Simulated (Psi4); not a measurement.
**GeF4 (tetrafluorogermane) at SVWN5/def2-SVP**

What is the energy change on altering one bond length of GeF4 (tetrafluorogermane) at SVWN5/def2-SVP? 

Program for the calculation: Psi4 1.11.

5 further runs of the same task are left out: 5 that didn't finish.

## 1. The molecule

GeF4 has 5 atoms, charge 0, and is taken as a singlet. As SMILES, `[F][Ge]([F])([F])[F]`. The coordinates come from a PBE0-D4/def2-TZVP relaxation.

Bond lengths: F1–Ge2 1.691 Å, Ge2–F3 1.691 Å, Ge2–F4 1.692 Å, Ge2–F5 1.691 Å. Angles: F1–Ge2–F3 109.5°, F1–Ge2–F4 109.5°, F1–Ge2–F5 109.5°, F3–Ge2–F4 109.5°, F3–Ge2–F5 109.5°, F4–Ge2–F5 109.5°.

## 2. The energy at SVWN5/def2-SVP

input.inp reads:

```
memory 2.2 GB

molecule geom {
  0 1
  F
  Ge 1 R2
  F 2 R3 1 A3
  F 2 R4 1 A4 3 D4
  F 2 R5 1 A5 3 D5

  R2 = 1.691498
  R3 = 1.691499
  A3 = 109.4687
  R4 = 1.691504
  A4 = 109.47443
  D4 = 120.00005
  R5 = 1.691499
  A5 = 109.47042
  D5 = -120.00164
  symmetry c1
  no_reorient
  no_com
}

set {
  basis def2-SVP
  reference rks
  puream true
  e_convergence 1e-09
  d_convergence 1e-08
  scf_type pk
  dft_radial_points 99
  dft_spherical_points 590
}

e, wfn = energy("scf", dft_functional={"name": "SVWN5", "x_functionals": {"LDA_X": {}}, "c_functionals": {"LDA_C_VWN": {}}}, return_wfn=True)
print_variables()
```

The run is started by

```
$ psi4 -i input.inp -o input.out -n 1
```

input.out:

```text
[...]
  Running in c1 symmetry.
[...]
  Nuclear repulsion =  453.504088634689083
[...]
  Multiplicity = 1
[...]
  Nalpha       = 34
  Nbeta        = 34
[...]
    Number of basis functions: 88
[...]
   @RKS iter   1: -2469.07041983628642   -1.95796e+00   2.77334e-02 DIIS/ADIIS
[...]
   @RKS iter  10: -2470.27726895407159   -2.72848e-11   2.08999e-09 DIIS
[...]
    Orbital Energies [Eh]
    ---------------------
    Doubly Occupied:
       1A   -396.393262     2A    -49.181395     3A    -43.865658
       4A    -43.865658     5A    -43.865658     6A    -24.127412
       7A    -24.127317     8A    -24.127316     9A    -24.127315
      10A     -6.067255    11A     -4.303399    12A     -4.303399
      13A     -4.303399    14A     -1.244987    15A     -1.244986
      16A     -1.244985    17A     -1.226739    18A     -1.226738
      19A     -1.109033    20A     -1.057996    21A     -1.057995
      22A     -1.057992    23A     -0.567151    24A     -0.471941
      25A     -0.471939    26A     -0.471937    27A     -0.405040
      28A     -0.405037    29A     -0.402403    30A     -0.402402
      31A     -0.402401    32A     -0.381777    33A     -0.381776
      34A     -0.381775
[...]
  @RKS Final Energy: -2470.27726895407159
   => Energetics <=
    Nuclear Repulsion Energy =            453.5040886346890829
    One-Electron Energy =               -4352.9116455891708029
    Two-Electron Energy =                1544.3938776232691907
    DFT Exchange-Correlation Energy =    -115.2635896228594277
    Empirical Dispersion Energy =           0.0000000000000000
    VV10 Nonlocal Energy =                  0.0000000000000000
    Total Energy =                      -2470.2772689540715874
[...]
 Multipole Moments:
 ------------------------------------------------------------------------------------
     Multipole            Electronic (a.u.)      Nuclear  (a.u.)        Total (a.u.)
 ------------------------------------------------------------------------------------
 L = 1.  Multiply by 2.5417464519 to convert [e a0] to [Debye]
 Dipole X            :          0.0000068           -0.0000058            0.0000010
 Dipole Y            :         -0.0000081            0.0000047           -0.0000035
 Dipole Z            :         -0.0000012           -0.0000003           -0.0000015
 Magnitude           :                                                    0.0000039
[...]
```

Run time: 9 s. Hardware: 1 thread of AMD EPYC 7R43 (Zen 3), shared host; peak memory 0.47 GiB.

## 3. The distorted shape: energy and forces at SVWN5/def2-SVP

f4ge.xyz reads:

```xyz
5
F4Ge
F     -0.646188     0.259770     1.651225
Ge    -0.191708     0.164320     0.024725
F      1.278170    -1.095570    -0.164850
F     -1.507768    -0.361640    -0.898605
F      0.300662     1.690410    -0.513595
```

f4ge.py reads:

```python
import psi4

psi4.set_memory(2200000000)
psi4.set_num_threads(1)
psi4.core.set_output_file('run.log', False)

with open('f4ge.xyz') as f:
    atoms = ''.join(f.readlines()[2:])
geom = psi4.geometry('0 1\n' + atoms + 'symmetry c1\nno_reorient\nno_com')

psi4.set_options({
    'basis': 'def2-SVP',
    'reference': 'rks',
    'puream': True,
    'e_convergence': 1e-09,
    'd_convergence': 1e-08,
    'scf_type': 'pk',
    'dft_radial_points': 99,
    'dft_spherical_points': 590,
})

energy_value, wavefunction = psi4.gradient("scf", dft_functional={"name": "SVWN5", "x_functionals": {"LDA_X": {}}, "c_functionals": {"LDA_C_VWN": {}}}, return_wfn=True)
psi4.oeprop(wavefunction, "QUADRUPOLE", "MULLIKEN_CHARGES", "WIBERG_LOWDIN_INDICES")
print('gradient / Eh bohr^-1')
print(energy_value.np.round(6))
print(f'energy = {wavefunction.energy():.10f} Eh')
```

The run is started by

```
$ python f4ge.py
```

run.log, shortened:

```text
[...]
  Running in c1 symmetry.
[...]
  Nuclear repulsion =  438.452774520433991
[...]
  Multiplicity = 1
[...]
  Nalpha       = 34
  Nbeta        = 34
[...]
    Number of basis functions: 88
[...]
   @RKS iter   1: -2469.04805869442407   -2.16760e+00   2.75552e-02 DIIS/ADIIS
[...]
   @RKS iter  12: -2470.25117421219966    0.00000e+00   3.24031e-09 DIIS
[...]
  @RKS Final Energy: -2470.25117421219966
   => Energetics <=
    Nuclear Repulsion Energy =            438.4527745204339908
    One-Electron Energy =               -4322.6502037058889982
    Two-Electron Energy =                1529.1223018639811926
    DFT Exchange-Correlation Energy =    -115.1760468907259565
    Empirical Dispersion Energy =           0.0000000000000000
    VV10 Nonlocal Energy =                  0.0000000000000000
    Total Energy =                      -2470.2511742121996576
[...]
  -Total Gradient:
     Atom            X                  Y                   Z
    ------   -----------------  -----------------  -----------------
       1       -0.001117163448     0.000931586679    -0.000137353679
       2       -0.063126074624     0.054112994124     0.008144688350
       3        0.066416855909    -0.056929790182    -0.008565009191
       4       -0.000959778397     0.001027494982     0.000287483338
       5       -0.001281308738     0.000708501543     0.000279773326
[...]
 Multipole Moments:
 ------------------------------------------------------------------------------------
     Multipole            Electronic (a.u.)      Nuclear  (a.u.)        Total (a.u.)
 ------------------------------------------------------------------------------------
 L = 1.  Multiply by 2.5417464519 to convert [e a0] to [Debye]
 Dipole X            :         21.1258425          -21.3742613           -0.2484188
 Dipole Y            :        -18.1079115           18.3208381            0.2129266
 Dipole Z            :         -2.7246397            2.7566852            0.0320455
 Magnitude           :                                                    0.3287500
 L = 2.  Multiply by 1.3450342976 to convert [e a0^2] to [Debye ang]
 Quadrupole XX       :       -174.0525541          146.0973251          -27.9552290
 Quadrupole XY       :         20.6476729          -20.1411981            0.5064747
[...]
  Mulliken Charges: (a.u.)
   Center  Symbol    Alpha    Beta     Spin     Total
[...]
```

On the terminal:

```text
gradient / Eh bohr^-1
[[-0.001117  0.000932 -0.000137]
 [-0.063126  0.054113  0.008145]
 [ 0.066417 -0.05693  -0.008565]
 [-0.00096   0.001027  0.000287]
 [-0.001281  0.000709  0.00028 ]]
energy = -2470.2511742122 Eh
```

Wall time 16 s (1 thread of AMD EPYC 7R43 (Zen 3), shared host); peak memory 0.45 GiB.

## 4. Results

Level: SVWN5/def2-SVP.

| quantity | value |
| --- | --- |
| first shape: total energy | -2470.27727 Eh |
| first shape: dipole moment | 0.00 D |
| first shape: HOMO energy | -10.39 eV |
| first shape: LUMO energy | -3.04 eV |
| first shape: HOMO–LUMO gap | 7.35 eV |
| distorted shape: total energy | -2470.25117 Eh |
| distorted shape: dipole moment | 0.84 D |
| distorted shape: HOMO energy | -9.39 eV |
| distorted shape: LUMO energy | -4.13 eV |
| distorted shape: HOMO–LUMO gap | 5.26 eV |
| distorted shape: largest force on an atom | 4.520 eV/Å |
| energy change with the Ge2–F3 bond stretched from 1.691 to 1.945 Å | 0.710 eV |

In words: With the Ge2–F3 bond stretched from 1.691 to 1.945 Å the energy rises by 0.71 eV (16.4 kcal/mol). The first shape isn't relaxed at this level, so the change isn't measured from a minimum. Mulliken charges (distorted shape) run from -0.32 on F3 to +1.10 on Ge2.
